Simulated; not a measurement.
# YSb: the cost of one run

Program: an electronic-structure code. Level of theory: reference: DFT, HSE06, plane waves, PAW. These are calculated values, not measurements.

1 further run of the same task is left out (it didn't finish). Runs told in other sessions of the task aren't counted.

**1. The system as given**

It takes space group Fm-3m (No. 225, cubic). Conventional cell: a = 6.210 Å, b = 6.210 Å, c = 6.210 Å, α = 90.00°, β = 90.00°, γ = 90.00°. Y (site symmetry m-3m) has 6 Sb at 3.10 Å in its first shell of neighbours. Sb (site symmetry m-3m) has 6 Y at 3.10 Å in its first shell of neighbours.

As a file:

```cif
data_structure
_symmetry_space_group_name_H-M 'P 1'
_symmetry_Int_Tables_number 1
_cell_length_a 4.3910
_cell_length_b 4.3910
_cell_length_c 4.3910
_cell_angle_alpha 60.000
_cell_angle_beta 60.000
_cell_angle_gamma 60.000
_cell_volume 59.87
loop_
_atom_site_label
_atom_site_type_symbol
_atom_site_fract_x
_atom_site_fract_y
_atom_site_fract_z
_atom_site_occupancy
Y1 Y 0.00000 0.00000 0.00000 1
Sb1 Sb 0.50000 0.50000 0.50000 1
```

**2. Baseline**

File input.yaml:

```yaml
crystal:
  lattice:
    - [0.0, 3.1049348275, 3.1049348275]
    - [3.1049348275, 0.0, 3.1049348275]
    - [3.1049348275, 3.1049348275, 0.0]
  atoms:
    - { symbol: "Y", position: [0.0, 0.0, 0.0] }
    - { symbol: Sb, position: [0.5, 0.5, 0.5] }
kpoints:
  mp_grid: { grid: [4, 4, 4] }
hamiltonian:
  xc: hse06
scf:
  occupations: { method: fermi_dirac, width: 0.02 }
  n_extra_bands: 4
output:
  forces: true
  stress: true
  eigenvalues: true
```

Started as:

```sh
dft run input.yaml --threads 4 --pin off --max-ram 3686MiB --backend cpu --events-out ev --progress --plain --runs-dir out
```

Q: Estimate wall time and peak memory on 4 threads of Arm Neoverse N1, shared host.

About 11 s, with a peak of 0.82 GiB.
